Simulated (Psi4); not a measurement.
# wB97X-V/def2-SVP run of TiHCl3O (SMILES Cl[Ti](Cl)(Cl)O)

Aim: the vertical singlet–triplet gap of TiHCl3O at wB97X-V/def2-SVP, from 2 runs. 

The calculation is run with Psi4 1.11.

## (1) The system as given

TiHCl3O has 6 atoms, charge 0, and is taken as a singlet. SMILES: `Cl[Ti](Cl)(Cl)O`. The shape is that of a PBE0-D4/def2-TZVP optimisation.

Bond lengths: Cl1–Ti2 2.179 Å, Ti2–Cl3 2.179 Å, Ti2–Cl4 2.180 Å, Ti2–O5 1.745 Å, O5–H6 0.958 Å. Angles: Cl1–Ti2–Cl3 108.5°, Cl1–Ti2–Cl4 110.3°, Cl1–Ti2–O5 109.1°, Cl3–Ti2–Cl4 110.3°, Cl3–Ti2–O5 109.1°, Cl4–Ti2–O5 109.5°, Ti2–O5–H6 146.9°.

## (2) A single-point energy at wB97X-V/def2-SVP

Contents of cl3hoti.py:

```python
import psi4

psi4.set_memory(2200000000)
psi4.set_num_threads(1)
psi4.core.set_output_file('cl3hoti.out', False)

m = psi4.geometry("""
Cl
Ti 1 2.178993
Cl 2 2.178883 1 108.52943
Cl 2 2.17971 3 110.27077 1 -120.8943
O 2 1.744728 3 109.12654 1 118.83634
H 5 0.957836 2 146.86831 3 -58.12783
symmetry c1
no_reorient
no_com
""")

options = {'basis': 'def2-SVP', 'puream': True, 'e_convergence': 1e-09, 'd_convergence': 1e-08, 'scf_type': 'pk', 'dft_radial_points': 99, 'dft_spherical_points': 590}
psi4.set_options(options)

e = psi4.energy('wb97x-v')
print('E =', round(e, 9))
for k, v in sorted(psi4.core.scalar_variables().items()):
    print(f'{k:45s} {v:18.10f}')
```

On the command line:

```sh
$ python cl3hoti.py
```

cl3hoti.out:

```text
[...]
  Running in c1 symmetry.
[...]
  Nuclear repulsion =  537.727189304694207
[...]
  Multiplicity = 1
[...]
  Nalpha       = 41
  Nbeta        = 41
[...]
    Number of basis functions: 104
[...]
   @RKS iter   1: -2304.76703795632875   -7.67505e-01   8.36894e-03 DIIS/ADIIS
[...]
   @RKS iter  14: -2305.18599286466360   -2.27374e-12   3.40338e-09 DIIS
[...]
    Orbital Energies [Eh]
    ---------------------
    Doubly Occupied:
       1A   -178.969398     2A   -101.498503     3A   -101.498321
       4A   -101.495563     5A    -20.145951     6A    -19.279231
       7A    -16.858909     8A    -16.858436     9A    -16.858241
      10A     -9.564141    11A     -9.563965    12A     -9.561248
      13A     -7.321521    14A     -7.321351    15A     -7.318707
      16A     -7.318429    17A     -7.318260    18A     -7.318109
      19A     -7.317928    20A     -7.315603    21A     -7.315066
      22A     -2.628029    23A     -1.738600    24A     -1.731299
      25A     -1.730724    26A     -1.132299    27A     -0.945274
      28A     -0.935969    29A     -0.934026    30A     -0.664216
      31A     -0.517087    32A     -0.514886    33A     -0.495119
      34A     -0.488017    35A     -0.486043    36A     -0.468594
[...]
  @RKS Final Energy: -2305.18599286466360
   => Energetics <=
    Nuclear Repulsion Energy =            537.7271893046942068
    One-Electron Energy =               -4244.6125770228100009
    Two-Electron Energy =                1504.0530688726837525
    DFT Exchange-Correlation Energy =    -102.6882572386443400
    Empirical Dispersion Energy =           0.0000000000000000
    VV10 Nonlocal Energy =                  0.3345832194130203
    Total Energy =                      -2305.1859928646636035
[...]
 Multipole Moments:
 ------------------------------------------------------------------------------------
     Multipole            Electronic (a.u.)      Nuclear  (a.u.)        Total (a.u.)
 ------------------------------------------------------------------------------------
 L = 1.  Multiply by 2.5417464519 to convert [e a0] to [Debye]
 Dipole X            :          1.6028815           -2.6969168           -1.0940353
 Dipole Y            :         -0.7314977            0.9690992            0.2376015
 Dipole Z            :         -0.5290155            0.7100349            0.1810193
 Magnitude           :                                                    1.1340792
[...]
```

Standard output:

```text
E = -2305.185992865
CURRENT ENERGY                                  -2305.1859928647
CURRENT REFERENCE ENERGY                        -2305.1859928647
DD SOLVATION ENERGY                                 0.0000000000
DFT FUNCTIONAL TOTAL ENERGY                     -2305.1859928647
DFT TOTAL ENERGY                                -2305.1859928647
DFT VV10 ENERGY                                     0.3345832194
DFT XC ENERGY                                    -102.6882572386
GRID ELECTRONS ALPHA                               41.0000017627
GRID ELECTRONS BETA                                41.0000017627
GRID ELECTRONS TOTAL                               82.0000035254
NUCLEAR REPULSION ENERGY                          537.7271893047
ONE-ELECTRON ENERGY                             -4244.6125770228
PCM POLARIZATION ENERGY                             0.0000000000
PE ENERGY                                           0.0000000000
SCF ITERATION ENERGY                            -2305.1859928647
SCF ITERATIONS                                     14.0000000000
SCF TOTAL ENERGY                                -2305.1859928647
TWO-ELECTRON ENERGY                              1504.0530688727
XC GRID RADIAL POINTS                              99.0000000000
XC GRID SPHERICAL POINTS                          590.0000000000
XC GRID TOTAL POINTS                           336191.0000000000
```

It took 65 s on 1 thread of Intel Xeon 6975P-C (Granite Rapids), shared host; peak memory 1.2 GiB.

## (3) The triplet at the same level

Contents of cl3hoti.json:

```json
{
 "schema_name": "qcschema_input",
 "schema_version": 1,
 "molecule": {
  "schema_name": "qcschema_molecule",
  "schema_version": 2,
  "symbols": ["Cl", "Ti", "Cl", "Cl", "O", "H"],
  "geometry": [-3.07883629, -1.57098602, 2.57153931, -0.15227413, -0.65662314, -0.17702954, 3.32085351, -2.57562112, 0.92231863, -1.31033609, -1.84951275, -3.94565366, 0.36261955, 2.59996079, -0.16523765, 0.85801125, 4.05276334, 0.79404402],
  "molecular_charge": 0,
  "molecular_multiplicity": 3,
  "fix_symmetry": "c1",
  "fix_com": true,
  "fix_orientation": true
 },
 "driver": "energy",
 "model": {
  "method": "wb97x-v",
  "basis": "def2-SVP"
 },
 "keywords": {
  "reference": "uks",
  "puream": true,
  "e_convergence": 1e-09,
  "d_convergence": 1e-08,
  "scf_type": "pk",
  "dft_radial_points": 99,
  "dft_spherical_points": 590,
  "maxiter": 100
 }
}
```

On the command line:

```sh
$ psi4 --qcschema cl3hoti.json -n 1 --memory 2200MB
```

stdout:

```text
[...]
  Running in c1 symmetry.
[...]
  Nuclear repulsion =  537.727169688534332
[...]
  Multiplicity = 3
[...]
  Nalpha       = 42
  Nbeta        = 40
[...]
    Number of basis functions: 104
[...]
   @UKS iter   1: -2304.81783956466688   -8.18287e-01   6.78352e-03 DIIS/ADIIS
[...]
   @UKS iter  53: -2305.03452673722904   -9.54969e-12   9.59393e-09 DIIS
[...]
   @S^2 Observed:                2.008265134E+00
[...]
    Orbital Energies [Eh]
    ---------------------
    Alpha Occupied:
       1A   -178.807907     2A   -101.528468     3A   -101.528010
       4A   -101.478054     5A    -19.989578     6A    -19.226667
       7A    -16.707211     8A    -16.699506     9A    -16.695847
      10A     -9.593622    11A     -9.593172    12A     -9.543996
      13A     -7.356072    14A     -7.355573    15A     -7.347653
      16A     -7.347219    17A     -7.345540    18A     -7.345109
      19A     -7.301865    20A     -7.299719    21A     -7.297042
      22A     -2.528734    23A     -1.648149    24A     -1.641142
      25A     -1.638945    26A     -1.085224    27A     -0.973809
      28A     -0.966972    29A     -0.922736    30A     -0.613353
      31A     -0.517098    32A     -0.508688    33A     -0.494452
      34A     -0.488985    35A     -0.485163    36A     -0.478308
[...]
  @UKS Final Energy: -2305.03452673722904
   => Energetics <=
    Nuclear Repulsion Energy =            537.7271696885343317
    One-Electron Energy =               -4246.9351189775261446
    Two-Electron Energy =                1506.6386357940634753
    DFT Exchange-Correlation Energy =    -102.8001205225439918
    Empirical Dispersion Energy =           0.0000000000000000
    VV10 Nonlocal Energy =                  0.3349072802434827
    Total Energy =                      -2305.0345267372285889
[...]
 Multipole Moments:
 ------------------------------------------------------------------------------------
     Multipole            Electronic (a.u.)      Nuclear  (a.u.)        Total (a.u.)
 ------------------------------------------------------------------------------------
 L = 1.  Multiply by 2.5417464519 to convert [e a0] to [Debye]
 Dipole X            :         18.0385559          -17.7524840            0.2860719
 Dipole Y            :         92.0084161          -91.5272976            0.4811186
 Dipole Z            :         12.9127343          -12.1030343            0.8097000
 Magnitude           :                                                    0.9843406
[...]
```

The result, in JSON:

```text
{
 "driver": "energy",
 "model": {
  "method": "wb97x-v",
  "basis": "def2-SVP"
 },
 "success": true,
 "return_result": -2305.034526737229,
 "properties": {
  "calcinfo_nbasis": 104,
  "calcinfo_nmo": 104,
  "calcinfo_nalpha": 42,
  "calcinfo_nbeta": 40,
  "calcinfo_natom": 6,
  "nuclear_repulsion_energy": 537.7271696885343,
  "return_energy": -2305.034526737229,
  "scf_one_electron_energy": -4246.935118977526,
  "scf_two_electron_energy": 1506.6386357940635,
  "scf_vv10_energy": 0.33490728024348265,
  "scf_xc_energy": -102.80012052254399,
  "scf_dipole_moment": [0.2860719012767525, 0.4811185983026718, 0.8097000472603177],
  "scf_total_energy": -2305.034526737229,
  "scf_iterations": 53
 }
}
```

Wall time 3.7 min (1 thread of Intel Xeon 6975P-C (Granite Rapids), shared host); peak memory 1.2 GiB.

## (4) What came out

Level: wB97X-V/def2-SVP.

| quantity | value |
| --- | --- |
| singlet: total energy | -2305.18599 Eh |
| singlet: dipole moment | 2.88 D |
| singlet: HOMO energy | -11.42 eV |
| singlet: LUMO energy | -1.17 eV |
| singlet: HOMO–LUMO gap | 10.25 eV |
| triplet: total energy | -2305.03453 Eh |
| triplet: dipole moment | 2.50 D |
| triplet: HOMO energy (highest over α and β) | -7.93 eV |
| triplet: LUMO energy (lowest over α and β) | -6.12 eV |
| triplet: ⟨S²⟩ | 2.008 |
| vertical energy of the triplet above the singlet | 4.122 eV |

At this shape the triplet lies 4.12 eV (95 kcal/mol) above the singlet.
